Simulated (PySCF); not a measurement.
# Ra⁺ at other levels of theory, part 2 of 2

PySCF 2.14.0; each run moves one setting of the base script, with the edits that it forces. The steps go on from the part before.

### 5 Population analysis

Variant 3 changes step after the SCF: mp2 → analyze.

input.py reads:

```python
from pyscf import gto, scf

mol = gto.M(
    atom='Ra 0 0 0',
    basis='jorge-dzp-dkh',
    charge=1,
    spin=1,
    symmetry=True,
    verbose=4,
)
mf = scf.UHF(mol)
mf = mf.sfx2c1e()
mf.kernel()
mf.analyze()
print('orbital energies (hartree):', [e[max(0, n-3):n+3].round(4) for e, n in zip(mf.mo_energy, mol.nelec)])
```

Launch:

```console
python input.py
```

The program printed:

```text
[lines on the frontier levels of each cycle are left out]
[... 40 set-up lines left out, the same as in an earlier log ...]
******** <class 'pyscf.x2c.sfx2c1e.sfX2C1eSymAdaptedUHF'> ********
method = sfX2C1eSymAdaptedUHF
[... 20 set-up lines left out, the same as in an earlier log ...]
init E= -24955.6869266247

cycle= 1 E= -24961.6657849912  delta_E= -5.98  |g|= 0.173  |ddm|= 2.72
cycle= 2 E= -24961.6686556465  delta_E= -0.00287  |g|= 0.00983  |ddm|= 0.502
cycle= 3 E= -24961.668698429  delta_E= -4.28e-05  |g|= 0.00137  |ddm|= 0.0592
cycle= 4 E= -24961.6687000301  delta_E= -1.6e-06  |g|= 0.000388  |ddm|= 0.00915
cycle= 5 E= -24961.6687002255  delta_E= -1.95e-07  |g|= 5.67e-05  |ddm|= 0.00491
cycle= 6 E= -24961.6687002288  delta_E= -3.31e-09  |g|= 2.83e-06  |ddm|= 0.000707
cycle= 7 E= -24961.6687002288  delta_E= -3.64e-12  |g|= 2.69e-07  |ddm|= 7.21e-05
Extra cycle  E= -24961.6687002288  delta_E= -1.09e-11  |g|= 8.01e-08  |ddm|= 5.85e-06
converged SCF energy = -24961.6687002288  <S^2> = 0.75018748  2S+1 = 2.0001875
**** SCF Summaries ****
Total Energy =                      -24961.668700228819944
Nuclear Repulsion Energy =               0.000000000000000
One-electron Energy =               -33914.848262592196988
Two-electron Energy =                 8953.179562363377045
Two-electron Coulomb Energy =         9393.337643140512228
DFT Exchange-Correlation Energy =     -440.158080777135183
TODO: total wave-function symmetry for SO3
alpha occupancy for each irrep:    s+0  p-1  p+0  p+1  d-2  d-1  d+0  d+1  d+2  f-3  f-2  f-1  f+0  f+1  f+2  f+3
                                    13    0    0    0    0    0    0    0    0    0    0    0    0    0    0    0
beta  occupancy for each irrep:    s+0  p-1  p+0  p+1  d-2  d-1  d+0  d+1  d+2  f-3  f-2  f-1  f+0  f+1  f+2  f+3
                                    12    0    0    0    0    0    0    0    0    0    0    0    0    0    0    0
**** MO energy ****
alpha MO #1 (s+0 #1), energy= -3845.3788249353 occ= 1
alpha MO #2 (s+0 #2), energy= -712.889372978388 occ= 1
alpha MO #3 (p-1 #1), energy= -605.733141824551 occ= 1
alpha MO #4 (p+0 #1), energy= -605.733141824549 occ= 1
alpha MO #5 (p+1 #1), energy= -605.73314182455 occ= 1
alpha MO #6 (s+0 #3), energy= -180.348856120678 occ= 1
alpha MO #7 (p-1 #2), energy= -149.196696381457 occ= 1
alpha MO #8 (p+0 #2), energy= -149.196696381469 occ= 1
alpha MO #9 (p+1 #2), energy= -149.196696381435 occ= 1
alpha MO #10 (d-2 #1), energy= -119.08132809836 occ= 1
alpha MO #11 (d-1 #1), energy= -119.081328098358 occ= 1
alpha MO #12 (d+0 #1), energy= -119.081328098346 occ= 1
alpha MO #13 (d+1 #1), energy= -119.081328098355 occ= 1
alpha MO #14 (d+2 #1), energy= -119.081328098347 occ= 1
alpha MO #15 (s+0 #4), energy= -46.0963095896727 occ= 1
alpha MO #16 (p-1 #3), energy= -35.6633579306209 occ= 1
alpha MO #17 (p+0 #3), energy= -35.6633579306306 occ= 1
alpha MO #18 (p+1 #3), energy= -35.6633579306411 occ= 1
alpha MO #19 (d-2 #2), energy= -23.7555262993555 occ= 1
alpha MO #20 (d-1 #2), energy= -23.7555262993583 occ= 1
alpha MO #21 (d+0 #2), energy= -23.7555262993671 occ= 1
alpha MO #22 (d+1 #2), energy= -23.7555262993575 occ= 1
alpha MO #23 (d+2 #2), energy= -23.7555262993601 occ= 1
alpha MO #24 (f-3 #1), energy= -11.6194791487428 occ= 1
alpha MO #25 (f-2 #1), energy= -11.6194791487629 occ= 1
alpha MO #26 (f-1 #1), energy= -11.6194791487372 occ= 1
alpha MO #27 (f+0 #1), energy= -11.6194791487292 occ= 1
alpha MO #28 (f+1 #1), energy= -11.6194791487152 occ= 1
alpha MO #29 (f+2 #1), energy= -11.6194791487356 occ= 1
alpha MO #30 (f+3 #1), energy= -11.6194791487498 occ= 1
alpha MO #31 (s+0 #5), energy= -10.0221722117799 occ= 1
alpha MO #32 (p-1 #4), energy= -7.09066863234856 occ= 1
alpha MO #33 (p+0 #4), energy= -7.0906686323974 occ= 1
alpha MO #34 (p+1 #4), energy= -7.09066863234172 occ= 1
alpha MO #35 (d-2 #3), energy= -3.18883447583569 occ= 1
alpha MO #36 (d-1 #3), energy= -3.18883447583169 occ= 1
alpha MO #37 (d+0 #3), energy= -3.18883447582049 occ= 1
alpha MO #38 (d+1 #3), energy= -3.18883447583447 occ= 1
alpha MO #39 (d+2 #3), energy= -3.18883447582112 occ= 1
alpha MO #40 (s+0 #6), energy= -1.73600888051061 occ= 1
alpha MO #41 (p-1 #5), energy= -1.03496604844293 occ= 1
alpha MO #42 (p+0 #5), energy= -1.03496604845345 occ= 1
alpha MO #43 (p+1 #5), energy= -1.03496604842706 occ= 1
alpha MO #44 (s+0 #7), energy= -0.328714061772834 occ= 1
alpha MO #45 (d-1 #4), energy= -0.0371311925015338 occ= 0
alpha MO #46 (d+1 #4), energy= -0.0371311925020964 occ= 0
alpha MO #47 (d-2 #4), energy= -0.0371311924958462 occ= 0
alpha MO #48 (d+0 #4), energy= -0.0371311924971079 occ= 0
alpha MO #49 (d+2 #4), energy= -0.0371311924952121 occ= 0
alpha MO #50 (s+0 #8), energy= 0.287994123936376 occ= 0
alpha MO #51 (p-1 #6), energy= 0.380376769596419 occ= 0
alpha MO #52 (p+0 #6), energy= 0.380376769612203 occ= 0
alpha MO #53 (p+1 #6), energy= 0.380376769605519 occ= 0
alpha MO #54 (s+0 #9), energy= 3268.68099209403 occ= 0
beta  MO #1 (s+0 #1), energy= -3845.37850285939 occ= 1
beta  MO #2 (s+0 #2), energy= -712.889084744003 occ= 1
beta  MO #3 (p-1 #1), energy= -605.733111126866 occ= 1
beta  MO #4 (p+0 #1), energy= -605.733111126864 occ= 1
beta  MO #5 (p+1 #1), energy= -605.733111126865 occ= 1
beta  MO #6 (s+0 #3), energy= -180.348524846107 occ= 1
beta  MO #7 (p-1 #2), energy= -149.1966522054 occ= 1
beta  MO #8 (p+0 #2), energy= -149.196652205413 occ= 1
beta  MO #9 (p+1 #2), energy= -149.196652205378 occ= 1
beta  MO #10 (d-2 #1), energy= -119.081286140592 occ= 1
beta  MO #11 (d-1 #1), energy= -119.08128614059 occ= 1
beta  MO #12 (d+0 #1), energy= -119.081286140578 occ= 1
beta  MO #13 (d+1 #1), energy= -119.081286140587 occ= 1
beta  MO #14 (d+2 #1), energy= -119.081286140579 occ= 1
beta  MO #15 (s+0 #4), energy= -46.095760561494 occ= 1
beta  MO #16 (p-1 #3), energy= -35.6632640007433 occ= 1
beta  MO #17 (p+0 #3), energy= -35.6632640007528 occ= 1
beta  MO #18 (p+1 #3), energy= -35.6632640007635 occ= 1
beta  MO #19 (d-2 #2), energy= -23.7554288856487 occ= 1
beta  MO #20 (d-1 #2), energy= -23.7554288856514 occ= 1
beta  MO #21 (d+0 #2), energy= -23.7554288856603 occ= 1
beta  MO #22 (d+1 #2), energy= -23.7554288856506 occ= 1
beta  MO #23 (d+2 #2), energy= -23.7554288856532 occ= 1
beta  MO #24 (f-3 #1), energy= -11.6194023660883 occ= 1
beta  MO #25 (f-2 #1), energy= -11.6194023661085 occ= 1
beta  MO #26 (f-1 #1), energy= -11.6194023660827 occ= 1
beta  MO #27 (f+0 #1), energy= -11.6194023660748 occ= 1
beta  MO #28 (f+1 #1), energy= -11.6194023660607 occ= 1
beta  MO #29 (f+2 #1), energy= -11.6194023660812 occ= 1
beta  MO #30 (f+3 #1), energy= -11.6194023660953 occ= 1
beta  MO #31 (s+0 #5), energy= -10.0211465368707 occ= 1
beta  MO #32 (p-1 #4), energy= -7.09025070829466 occ= 1
beta  MO #33 (p+0 #4), energy= -7.09025070834347 occ= 1
beta  MO #34 (p+1 #4), energy= -7.09025070828788 occ= 1
beta  MO #35 (d-2 #3), energy= -3.18809786312312 occ= 1
beta  MO #36 (d-1 #3), energy= -3.1880978631191 occ= 1
beta  MO #37 (d+0 #3), energy= -3.18809786310789 occ= 1
beta  MO #38 (d+1 #3), energy= -3.18809786312187 occ= 1
beta  MO #39 (d+2 #3), energy= -3.18809786310852 occ= 1
beta  MO #40 (s+0 #6), energy= -1.73088755075151 occ= 1
beta  MO #41 (p-1 #5), energy= -1.03132194341397 occ= 1
beta  MO #42 (p+0 #5), energy= -1.03132194342458 occ= 1
beta  MO #43 (p+1 #5), energy= -1.03132194339816 occ= 1
beta  MO #44 (s+0 #7), energy= -0.155517852009029 occ= 0
beta  MO #45 (d-2 #4), energy= -0.0235997709403536 occ= 0
beta  MO #46 (d-1 #4), energy= -0.023599770946019 occ= 0
beta  MO #47 (d+0 #4), energy= -0.0235997709415995 occ= 0
beta  MO #48 (d+1 #4), energy= -0.0235997709465857 occ= 0
beta  MO #49 (d+2 #4), energy= -0.0235997709396883 occ= 0
beta  MO #50 (s+0 #8), energy= 0.313244123302059 occ= 0
beta  MO #51 (p-1 #6), energy= 0.407888998404309 occ= 0
beta  MO #52 (p+0 #6), energy= 0.407888998420158 occ= 0
beta  MO #53 (p+1 #6), energy= 0.407888998413414 occ= 0
beta  MO #54 (s+0 #9), energy= 3268.68170702144 occ= 0
 ** Mulliken pop alpha/beta on meta-lowdin orthogonal AOs **
 ** Mulliken pop       alpha | beta **
pop of  0 Ra 1s        1.00000 | 1.00000
pop of  0 Ra 2s        0.99995 | 0.99995
pop of  0 Ra 3s        0.99998 | 0.99998
pop of  0 Ra 4s        1.00000 | 1.00000
pop of  0 Ra 5s        0.99992 | 0.99991
pop of  0 Ra 6s        0.99976 | 0.99946
pop of  0 Ra 7s        0.99901 | 0.00024
pop of  0 Ra 8s        0.00056 | 0.00008
pop of  0 Ra 9s        0.00081 | 0.00038
pop of  0 Ra 2px       1.00000 | 1.00000
pop of  0 Ra 2py       1.00000 | 1.00000
pop of  0 Ra 2pz       1.00000 | 1.00000
pop of  0 Ra 3px       1.00000 | 1.00000
pop of  0 Ra 3py       1.00000 | 1.00000
pop of  0 Ra 3pz       1.00000 | 1.00000
pop of  0 Ra 4px       1.00000 | 1.00000
pop of  0 Ra 4py       1.00000 | 1.00000
pop of  0 Ra 4pz       1.00000 | 1.00000
pop of  0 Ra 5px       1.00000 | 1.00000
pop of  0 Ra 5py       1.00000 | 1.00000
pop of  0 Ra 5pz       1.00000 | 1.00000
pop of  0 Ra 6px       0.99990 | 0.99968
pop of  0 Ra 6py       0.99990 | 0.99968
pop of  0 Ra 6pz       0.99990 | 0.99968
pop of  0 Ra 7px       0.00010 | 0.00032
pop of  0 Ra 7py       0.00010 | 0.00032
pop of  0 Ra 7pz       0.00010 | 0.00032
pop of  0 Ra 3dxy      1.00000 | 1.00000
pop of  0 Ra 3dyz      1.00000 | 1.00000
pop of  0 Ra 3dz^2     1.00000 | 1.00000
pop of  0 Ra 3dxz      1.00000 | 1.00000
pop of  0 Ra 3dx2-y2    1.00000 | 1.00000
pop of  0 Ra 4dxy      1.00000 | 1.00000
pop of  0 Ra 4dyz      1.00000 | 1.00000
pop of  0 Ra 4dz^2     1.00000 | 1.00000
pop of  0 Ra 4dxz      1.00000 | 1.00000
pop of  0 Ra 4dx2-y2    1.00000 | 1.00000
pop of  0 Ra 5dxy      0.99999 | 1.00000
pop of  0 Ra 5dyz      0.99999 | 1.00000
pop of  0 Ra 5dz^2     0.99999 | 1.00000
pop of  0 Ra 5dxz      0.99999 | 1.00000
pop of  0 Ra 5dx2-y2    0.99999 | 1.00000
pop of  0 Ra 6dxy      0.00001 | 0.00001
pop of  0 Ra 6dyz      0.00001 | 0.00001
pop of  0 Ra 6dz^2     0.00001 | 0.00001
pop of  0 Ra 6dxz      0.00001 | 0.00001
pop of  0 Ra 6dx2-y2    0.00001 | 0.00001
pop of  0 Ra 4f-3      1.00000 | 1.00000
pop of  0 Ra 4f-2      1.00000 | 1.00000
pop of  0 Ra 4f-1      1.00000 | 1.00000
pop of  0 Ra 4f+0      1.00000 | 1.00000
pop of  0 Ra 4f+1      1.00000 | 1.00000
pop of  0 Ra 4f+2      1.00000 | 1.00000
pop of  0 Ra 4f+3      1.00000 | 1.00000
In total            44.00000 | 43.00000
 ** Mulliken atomic charges   ( Nelec_alpha | Nelec_beta ) **
charge of  0Ra =      1.00000  (    44.00000     43.00000 )
Dipole moment(X, Y, Z, Debye): -0.00000,  0.00000,  0.00000
orbital energies (hartree): [array([-1.035 , -1.035 , -0.3287, -0.0371, -0.0371, -0.0371]), array([-1.0313, -1.0313, -1.0313, -0.1555, -0.0236, -0.0236])]
```

It took 1.3 s on 1 thread, shared host.

Outcome: E(SCF) = -24961.668700 Eh (no change), 7 cycles, ⟨S²⟩ = 0.750.

### 6 All runs together

This closing draws on all 2 parts.

| run | E(SCF) (hartree) | from base (eV) | cycles | gap, α spin (eV) | after the SCF |
| --- | --- | --- | --- | --- | --- |
| base | -24961.668700 | 0 | 7 | 7.93 | MP2 correlation -1.277 eV, core frozen |
| ROHF | -24961.668604 | +0.0026 | 6 | n/a | MP2 correlation -1.278 eV, core frozen |
| x3lyp (UKS) | -24967.983918 | not comparable | 6 | 3.48 | n/a |
| population analysis | -24961.668700 | 0.0000 | 7 | 7.93 | n/a |

Wall time on 1 thread, shared host, start-up included: base 1.4 s; ROHF 1.3 s; x3lyp (UKS) 1.8 s; population analysis 1.3 s.

A lower total energy from another functional means nothing by itself.
